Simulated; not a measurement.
# Np⁶²⁺ in [Ar] 3d10 4s2 4p1: an all-electron calculation

The task here is to estimate one member of a computed series from the others.

Method: scalar-relativistic Kohn-Sham, BLYP, spin-polarised, spherical densities, point nucleus; open shells are filled with parallel spins first. Code: a radial shooting solver on a logarithmic mesh, Libxc functionals.

## The atom as given

* element: neptunium (Z = 93)
* charge: +62
* electrons: 31
* configuration: [Ar] 3d10 4s2 4p1

Outer shells as boxes (Hund's rule):

Np⁶²⁺
```
[Ar] core
3d [↑↓][↑↓][↑↓][↑↓][↑↓]
4s [↑↓]
4p [↑ ][  ][  ]
```

Set-up of the first run:

Input:

```text
Z 93
configuration [Ar] 3d10 4s2 4p1
relativity scalar-relativistic
functional b88,lyp
spin polarised
nucleus point
c 137.035999084
```

Steps of the session up to this table: Self-consistent calculation.

One of the session's tables, all rows but one given; the rest of the session is left out.

It belongs to the step «Orbitals and density». From the orbitals of this run (lengths in bohr):

| level | <r> | outermost maximum (interpolated) | 90 % within | nodes |
| --- | --- | --- | --- | --- |
| 1s up | 0.01341 | 0.00795 | 0.0249 | 0 |
| 1s down | 0.01341 | 0.00795 | 0.0249 | 0 |
| 2s up | 0.05622 | 0.0474 | 0.0879 | 1 |
| 2s down | 0.05622 | 0.0474 | 0.0879 | 1 |
| 2p up | 0.05255 | 0.0406 | 0.0860 | 0 |
| 2p down | 0.05255 | 0.0406 | 0.0860 | 0 |
| 3s up | 0.1429 | 0.133 | 0.209 | 2 |
| 3s down | 0.1429 | 0.133 | 0.209 | 2 |
| 3p up | 0.1464 | 0.136 | 0.218 | 1 |
| 3p down | 0.1464 | 0.136 | 0.218 | 1 |
| 3d up | 0.1324 | 0.110 | 0.204 | 0 |
| 3d down | ? | ? | ? | ? |
| 4s up | 0.2816 | 0.280 | 0.398 | 3 |
| 4s down | 0.2815 | 0.279 | 0.398 | 3 |
| 4p up | 0.2937 | 0.293 | 0.418 | 2 |
| 4p down | 0.2937 | 0.293 | 0.419 | 2 |

Estimate the missing values for 3d down.

The run gave: <r>: 0.1324; outermost maximum (interpolated): 0.110; 90 % within: 0.203; nodes: 0.

Limits of these values: Open shells are spherical and high-spin; term and fine-structure splittings are not resolved.

The run behind this needed 0.13 s of wall time on one thread (processor not recorded).
